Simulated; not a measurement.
**Si3Ni: magnetic order and moments**

The task, for Si3Ni: find which magnetic order is lowest, then follow the energy without spin against volume.

Method: DFT PBEsol, scalar-relativistic, plane waves, PAW.

1 further run of the same task is left out (set aside as unsound or not needed).

**1. The system as given**

The structure is cubic, space group Fm-3m (No. 225). Conventional cell: a = 5.909 Å, b = 5.909 Å, c = 5.909 Å, α = 90.00°, β = 90.00°, γ = 90.00°. Si (site symmetry -43m) has 4 Si at 2.56 Å and 4 Ni at 2.56 Å as nearest neighbours. Around Si (site symmetry m-3m) lie 8 Si at 2.56 Å. Ni (site symmetry m-3m) has 8 Si at 2.56 Å as nearest neighbours.

As a file:

```cif
data_structure
_symmetry_space_group_name_H-M 'Fm-3m'
_symmetry_Int_Tables_number 225
_cell_length_a 5.9093
_cell_length_b 5.9093
_cell_length_c 5.9093
_cell_angle_alpha 90.000
_cell_angle_beta 90.000
_cell_angle_gamma 90.000
_cell_volume 206.35
loop_
_atom_site_label
_atom_site_type_symbol
_atom_site_symmetry_multiplicity
_atom_site_Wyckoff_symbol
_atom_site_fract_x
_atom_site_fract_y
_atom_site_fract_z
_atom_site_occupancy
Si1 Si 8 c 0.25000 0.75000 0.75000 1
Si2 Si 4 b 0.50000 0.00000 0.00000 1
Ni1 Ni 4 a 0.00000 0.00000 0.00000 1
```

This cell was relaxed beforehand with the same method: volume 12.90 Å³/atom, gap on the mesh none (metal).

The structure is invented: a known structure type filled with these elements, not a reported compound.

**2. Start: large parallel starting moments**

input.yaml

```yaml
crystal:
  lattice:
    - [0.0, 2.9546283639, 2.9546283639]
    - [2.9546283639, 0.0, 2.9546283639]
    - [2.9546283639, 2.9546283639, 0.0]
  atoms:
    - { symbol: Si, position: [0.25, 0.25, 0.25] }
    - { symbol: Si, position: [0.75, 0.75, 0.75] }
    - { symbol: Si, position: [0.5, 0.5, 0.5] }
    - { symbol: Ni, position: [0.0, 0.0, 0.0], spin: 2.5 }
basis:
  ecutwfc: 420
kpoints:
  mp_grid: { grid: [12, 12, 12] }
hamiltonian:
  xc: pbesol
scf:
  occupations: { method: gaussian, width: 0.1 }
  lower_state_search: "off"
output:
  forces: true
  stress: true
  eigenvalues: true
  populations: true
  write_density: true
  write_potential: true
  elf: true
  volumetric_format: npy
magnetization:
  spin_polarized: true
```

Launch:

```sh
> dft run input.yaml --threads 1 --pin off --max-ram 2560MiB --backend cpu --events-out ev --progress --plain --runs-dir out
```

Log, cut to the lines that bear on the results:

```text
Warning: RAYON_NUM_THREADS=1 ignored (pool sized by the plan → 1); use --threads N
[...]
Pseudopotentials: kind: paw
Pseudopotential: Si, paw, valence charge 4, recommended cutoff 420 eV (normal), Si.paw
Pseudopotential: Ni, paw, valence charge 18, recommended cutoff 420 eV (normal), Ni.paw
Functional definition: PBEsol
[...]
Crystal: 4 atoms, lattice volume = 51.587 Å³
Basis set: ecut = 420 eV, 965 PW (Γ), exchange–correlation on 60×60×60 points (8 copies of the dense FFT grid, shifted against one another)
Bands: 21, of which v1, the nominal top of the filled ones, is band 15 counted from 1 (14 counted from 0)
Symmetry: 48 space group operations
Space group: Fm-3m (ITA 225), of the structure as read, at distance tolerance 3.7e-5 Å
Magnetic group: BNS 225.116 (UNI 1618), of the structure as read, at distance tolerance 3.7e-5 Å
k-points: 72 of 1728
[...]
Starting moments: Σ|m| = 2.5 μB on 1 of 4 sites
[...]
SCF iter   1: F=—  HF=-7668.455515 eV  |F-HF|=—  |Δ(HF+E_count)|=         —  Δρ=1.74e-1 (↑7.04e-2 ↓1.74e-1)  dr2=5.70e0  dr2_m=6.93e0  M=0.500 μB ∫|m|=0.634 μB  β_m=0.30  ethr=3.10e-3  ⟨swp⟩=5.7  Hψ=14051  notcnv=0
[...]
spin=Collinear: Kerker preconditioning applied to the charge; magnetization (m = ρ↑ − ρ↓) channel mixes plain (no charge-response kernel on spin).
[...]
spin-set hold released at iteration 10 (site moments contracting): the magnetisation degrees of freedom join the quasi-Newton model from the next iteration; the mixer history was flushed
[...]
SCF iter  20: F=-7668.655075 eV  HF=-7668.655075 eV  |F-HF|=1.82e-12  |Δ(HF+E_count)|=  4.64e-11  Δρ=1.02e-7 (↑1.02e-7 ↓6.41e-8)  dr2=1.07e-12  dr2_m=2.57e-12  M=0.000 μB ∫|m|=0.000 μB  ethr=2.09e-11  ⟨swp⟩=4.9  Hψ=13122  notcnv=0
WARN: the starting moments were not kept: the SCF closed with an absolute magnetisation of 1.2e-6 μB, where they sum to 2.5 μB in size (1 site). That is at most 0.1 of that sum. Measured as dr2_m measures the in/out step, that magnetisation stands 1.2e-13 eV from none, at or under the [...]
SCF converged after 20 iterations
Magnetization: 0.0000 μB (15.0000 up, 15.0000 down)
Absolute magnetization: 0.0000 μB (∫|ρ↑−ρ↓|, with the PAW one-centre terms)
Spin contamination: 0.0000 ħ² per cell (⟨S²⟩ above its minimum at these occupations)
Per-site moments (μB) at R_I (Å): [(-8.479242195448927e-9, 1.0554980790252741), (-8.47924226292408e-9, 1.0554980790252741), (-2.1498989855126555e-8, 1.0554980790252741), (3.089966031807204e-7, 1.0554980790252741)]
Free energy (F): -7668.655075 eV
[...]
E sigma→0 (E₀):  -7668.647551 eV
Entropy (-TS):   -0.015048 eV (-3.762 meV/atom)
Fermi energy:    13.086697 eV
[...]
--- Forces (eV/Å), atoms counted from 1 ---
  atom   1  Si     0.00000000     0.00000000     0.00000000
  atom   2  Si     0.00000000     0.00000000     0.00000000
  atom   3  Si     0.00000000     0.00000000     0.00000000
  atom   4  Ni    -0.00000000     0.00000000     0.00000000
[...]
--- Stress (GPa, compression-positive) ---
        0.010626      -0.000000      -0.000000
        0.000000       0.010626       0.000000
        0.000000       0.000000       0.010626
  P = ⅓ Tr σ = 0.0106 GPa (0.106 kbar)
--- Band table (eV; the first three rows and the last of 144) ---
[... band rows left out ...]
[...]
--- Löwdin populations: 4 sites ---
  site symbol       q [e]    m [muB]
     0     Si      4.0211     0.0000
     1     Si      4.0211     0.0000
     2     Si      4.0004     0.0000
     3     Ni     17.4632     0.0000
  spilling = 0.016470 (of n_electrons = 30.000000)
```

Wall time 38 s (1 thread of Intel Xeon at 2.50GHz (Skylake/Cascade Lake), shared host); peak memory 0.45 GiB.

Per atom:

```tsv
atom	Löwdin electrons
Si1	4.02
Si2	4.02
Si3	4.00
Ni4	17.46
```

The Löwdin counts miss 0.49 of the 30 electrons, which the atomic orbitals do not span, so they are no charges.

The maps below are laid out on this run's own conventional cell (a, b, c = 5.909, 5.909, 5.909 Å).

Density in a lattice plane of the grid's cell (edges 5.91 and 5.91 Å, at 0.000 of the third edge), which holds Si and Ni.

Ten even steps from ' ' (0.05 e/Å³) to '@' (60.69 e/Å³):
```
==::                                          ::
                                                
                                                
                                                
                                                
                                                
                                                
                                                
                      ::==::                    
                    ..++@@++..                  
                      ::==::                    
                                                
                                                
                                                
                                                
                                                
                                                
                                                
==::                                          ::
@@++..                                      ..++
```
Columns run along the first of these edges and rows up along the second, over one cell in 24 and 20 even steps from the bottom left corner. Atoms in the plane (fractional): Si at (0.00, 0.50), Si at (0.50, 0.00), Ni at (0.00, 0.00), Ni at (0.50, 0.50).

ELF in the same plane.

Values, 12 rows by 12 columns:
```
0.39 0.25 0.18 0.31 0.56 0.57 0.40 0.57 0.56 0.31 0.18 0.25
0.17 0.18 0.29 0.31 0.39 0.56 0.61 0.56 0.39 0.31 0.29 0.18
0.29 0.31 0.31 0.31 0.31 0.31 0.29 0.31 0.31 0.31 0.31 0.31
0.61 0.56 0.39 0.31 0.29 0.18 0.17 0.18 0.29 0.31 0.39 0.56
0.40 0.57 0.56 0.31 0.18 0.25 0.39 0.25 0.18 0.31 0.56 0.57
0.70 0.40 0.61 0.29 0.17 0.39 0.73 0.39 0.17 0.29 0.61 0.40
0.40 0.57 0.56 0.31 0.18 0.25 0.39 0.25 0.18 0.31 0.56 0.57
0.61 0.56 0.39 0.31 0.29 0.18 0.17 0.18 0.29 0.31 0.39 0.56
0.29 0.31 0.31 0.31 0.31 0.31 0.29 0.31 0.31 0.31 0.31 0.31
0.17 0.18 0.29 0.31 0.39 0.56 0.61 0.56 0.39 0.31 0.29 0.18
0.39 0.25 0.18 0.31 0.56 0.57 0.40 0.57 0.56 0.31 0.18 0.25
0.73 0.39 0.17 0.29 0.61 0.40 0.70 0.40 0.61 0.29 0.17 0.39
```
Columns run along the first of these edges and rows up along the second, over one cell in 12 and 12 even steps from the bottom left corner. Atoms in the plane (fractional): Si at (0.00, 0.50), Si at (0.50, 0.00), Ni at (0.00, 0.00), Ni at (0.50, 0.50).

Both are smooth fields of the valence electrons: close to the nuclei they are not physical.

Maxima of ELF outside the ion cores: 0.73 on the Si–Ni line, 0.9 Å from Si; 0.69 in the shell around Si, 0.9 Å from Si; 0.68 on the Si–Si line, 0.9 Å from Si.

Read-out: -1917.1619 eV/atom at zero smearing, pressure 0.01 GPa and no gap on the mesh. The moments have vanished. The log warns that the starting moments were lost.

**3. Magnetic start: antiferromagnetic, doubled cell, propagation vector (0, 0, 1/2)**

input.yaml

```yaml
crystal:
  lattice:
    - [0.0, 2.9546283639, 2.9546283639]
    - [2.9546283639, 0.0, 2.9546283639]
    - [5.9092567278, 5.9092567278, 0.0]
  atoms:
    - { symbol: Si, position: [0.25, 0.25, 0.125] }
    - { symbol: Si, position: [0.75, 0.75, 0.375] }
    - { symbol: Si, position: [0.5, 0.5, 0.25] }
    - { symbol: Ni, position: [0.0, 1.0, 1.0], spin: 1.0 }
    - { symbol: Si, position: [0.25, 0.25, 0.625] }
    - { symbol: Si, position: [0.75, 0.75, 0.875] }
    - { symbol: Si, position: [0.5, 0.5, 0.75] }
    - { symbol: Ni, position: [0.0, 1.0, 0.5], spin: -1.0 }
basis:
  ecutwfc: 420
kpoints:
  mp_grid: { grid: [12, 12, 6] }
hamiltonian:
  xc: pbesol
scf:
  occupations: { method: gaussian, width: 0.1 }
  lower_state_search: "off"
output:
  forces: true
  stress: true
  eigenvalues: true
  populations: true
magnetization:
  spin_polarized: true
```

Launch:

```sh
> dft run input.yaml --threads 1 --pin off --max-ram 2560MiB --backend cpu --events-out ev --progress --plain --runs-dir out
```

Log, cut to the lines that bear on the results:

```text
Warning: RAYON_NUM_THREADS=1 ignored (pool sized by the plan → 1); use --threads N
[...]
[... 4 set-up lines as earlier in the session ...]
[...]
Crystal: 8 atoms, lattice volume = 103.174 Å³
Basis set: ecut = 420 eV, 1973 PW (Γ), exchange–correlation on 60×60×120 points (8 copies of the dense FFT grid, shifted against one another)
Bands: 39, of which v1, the nominal top of the filled ones, is band 30 counted from 1 (29 counted from 0)
Symmetry: 12 space group operations
Space group: R-3m (ITA 166), of the structure as read, at distance tolerance 4.7e-5 Å
Magnetic group: BNS 166.102 (UNI 1332), of the structure as read, at distance tolerance 4.7e-5 Å
k-points: 98 of 864
[...]
Starting moments: Σ|m| = 2 μB on 2 of 8 sites
Starting magnetic order: antiferromagnet; a translation exchanges its spin sublattices: spin-degenerate at every k-point
[...]
WARN: the starting moments were not kept: the SCF closed with an absolute magnetisation of 5.0e-6 μB, where they sum to 2 μB in size (2 sites). That is at most 0.1 of that sum. Measured as dr2_m measures the in/out step, that magnetisation stands 4.1e-12 eV from none, at or under the [...]
Fermi energy:    13.086698 eV
[...]
--- Forces (eV/Å), atoms counted from 1 ---
  atom   1  Si     0.00000016     0.00000016    -0.00000016
  atom   2  Si    -0.00000016    -0.00000016     0.00000016
  atom   3  Si    -0.00000000    -0.00000000     0.00000000
  atom   4  Ni     0.00000000     0.00000000    -0.00000000
  atom   5  Si     0.00000016     0.00000016    -0.00000016
  atom   6  Si    -0.00000016    -0.00000016     0.00000016
  atom   7  Si     0.00000000     0.00000000    -0.00000000
  atom   8  Ni     0.00000000     0.00000000     0.00000000
[...]
--- Stress (GPa, compression-positive) ---
        0.010600      -0.000001       0.000001
       -0.000001       0.010600       0.000001
        0.000001       0.000001       0.010600
  P = ⅓ Tr σ = 0.0106 GPa (0.106 kbar)
--- Band table (eV; the first three rows and the last of 196) ---
[...]
--- Löwdin populations: 8 sites ---
  site symbol       q [e]    m [muB]
     0     Si      4.0211    -0.0000
     1     Si      4.0211     0.0000
     2     Si      4.0004     0.0000
     3     Ni     17.4632     0.0000
     4     Si      4.0211     0.0000
     5     Si      4.0211    -0.0000
     6     Si      4.0004     0.0000
     7     Ni     17.4632    -0.0000
  spilling = 0.016470 (of n_electrons = 60.000000)
```

Wall time 1.7 min (1 thread of Intel Xeon at 2.50GHz (Skylake/Cascade Lake), shared host); peak memory 0.73 GiB.

Result: -1917.1619 eV/atom at zero smearing, pressure 0.01 GPa and no gap on the mesh. The moments have vanished. The log warns that the starting moments were lost.

(Part 1 of 2 ends here.)
